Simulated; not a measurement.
# K2ScB2W: a trial structure relaxed

The task: take a trial cell of K2ScB2W to zero force and stress.

Method: DFT PBE, scalar-relativistic, plane waves, PAW.

1 further run of the same task is left out (it didn't finish).

## (1) Starting point

It takes space group P3m1 (No. 156, trigonal). Conventional cell: a = 3.698 Å, b = 3.698 Å, c = 16.271 Å, α = 90.00°, β = 90.00°, γ = 120.00°. K (site symmetry 3m) has 3 B at 3.21 Å in its first shell of neighbours. Around K (site symmetry 3m) lie 6 K at 3.70 Å and 3 W at 3.73 Å and 3 Sc at 3.99 Å. Around Sc (site symmetry 3m) lie 6 Sc at 3.70 Å and 6 K at 3.99 Å. B (site symmetry 3m) has 3 B at 2.95 Å and 3 W at 2.95 Å in its first shell of neighbours. B (site symmetry 3m) has 3 B at 2.95 Å and 3 K at 3.21 Å in its first shell of neighbours. W (site symmetry 3m) has 3 B at 2.95 Å in its first shell of neighbours.

Coordinates:

```cif
data_structure
_symmetry_space_group_name_H-M 'P 1'
_symmetry_Int_Tables_number 1
_cell_length_a 3.6976
_cell_length_b 3.6976
_cell_length_c 16.2708
_cell_angle_alpha 90.000
_cell_angle_beta 90.000
_cell_angle_gamma 120.000
_cell_volume 192.65
loop_
_atom_site_label
_atom_site_type_symbol
_atom_site_fract_x
_atom_site_fract_y
_atom_site_fract_z
_atom_site_occupancy
K1 K 0.00000 0.00000 0.00000 1
K2 K 0.66667 0.33333 0.41438 1
Sc1 Sc 0.33333 0.66667 0.20719 1
B1 B 0.33333 0.66667 0.72744 1
B2 B 0.66667 0.33333 0.85243 1
W1 W 0.00000 0.00000 0.60245 1
```

A structure generator made this guess: close-packed layers stacked ABCABC|A (P3m1, No. 156). Its size is a rough estimate.

## (2) The guess as it stands, on a coarse mesh

input.yaml

```yaml
crystal:
  lattice:
    - [3.69756448, 0.0, 0.0]
    - [-1.84878224, 3.20218477, 0.0]
    - [0.0, 0.0, 16.27081445]
  atoms:
    - { symbol: K, position: [0.0, 0.0, 0.0] }
    - { symbol: K, position: [0.66666667, 0.33333333, 0.4143794] }
    - { symbol: Sc, position: [0.33333333, 0.66666667, 0.2071897] }
    - { symbol: B, position: [0.33333333, 0.66666667, 0.72743815] }
    - { symbol: B, position: [0.66666667, 0.33333333, 0.85242639] }
    - { symbol: W, position: [0.0, 0.0, 0.60244991] }
basis:
  ecutwfc: 420
kpoints:
  mp_grid: { grid: [6, 6, 1] }
hamiltonian:
  xc: pbe
scf:
  occupations: { method: gaussian, width: 0.1 }
  lower_state_search: "off"
output:
  forces: true
  stress: true
  eigenvalues: true
```

On the command line:

```bash
> dft run input.yaml --threads 1 --pin off --max-ram 2560MiB --backend cpu --events-out ev --progress --plain --runs-dir out
```

The log of the run (excerpt; [...] marks lines left out):

```text
Warning: RAYON_NUM_THREADS=1 ignored (pool sized by the plan → 1); use --threads N
[...]
Pseudopotentials: kind: paw
Pseudopotential: K, paw, valence charge 9, recommended cutoff 420 eV (normal), K.paw
Pseudopotential: Sc, paw, valence charge 11, recommended cutoff 420 eV (normal), Sc.paw
Pseudopotential: B, paw, valence charge 3, recommended cutoff 420 eV (normal), B.paw
Pseudopotential: W, paw, valence charge 14, recommended cutoff 420 eV (normal), W.paw
Functional definition: PBE
[...]
Crystal: 6 atoms, lattice volume = 192.651 Å³
Basis set: ecut = 420 eV, 3799 PW (Γ), exchange–correlation on 50×50×240 points (8 copies of the dense FFT grid, shifted against one another)
[...]
SCF converged after 10 iterations
Free energy (F): -15893.662514 eV
[...]
E sigma→0 (E₀):  -15893.625804 eV
Entropy (-TS):   -0.073420 eV (-12.237 meV/atom)
Fermi energy:    4.580908 eV
[...]
--- Forces (eV/Å), atoms counted from 1 ---
  atom   1  K      0.00000000    -0.00000000    -0.30710850
  atom   2  K     -0.00000000    -0.00000000     0.31558380
  atom   3  Sc     0.00000000    -0.00000000    -0.04323889
  atom   4  B     -0.00000000    -0.00000000    -1.08051617
  atom   5  B      0.00000000     0.00000000    -1.54535743
  atom   6  W      0.00000000    -0.00000000     2.66086955
[...]
--- Stress (GPa, compression-positive) ---
      -10.667069       0.000000       0.000000
        0.000000     -10.667069      -0.000000
        0.000000      -0.000000      -8.403182
  P = ⅓ Tr σ = -9.9124 GPa (-99.124 kbar)
--- Band table (eV; the first three rows and the last of 7) ---
[...]
```

Wall time 5.4 s (1 thread of Intel Xeon at 2.70GHz, shared host); peak memory 0.42 GiB.

Read-out: pressure -9.9 GPa, largest force 2.66 eV/Å, gap on this mesh none (metal). A cheap, loose relaxation comes first.

(Continued in part 2 of 3.)
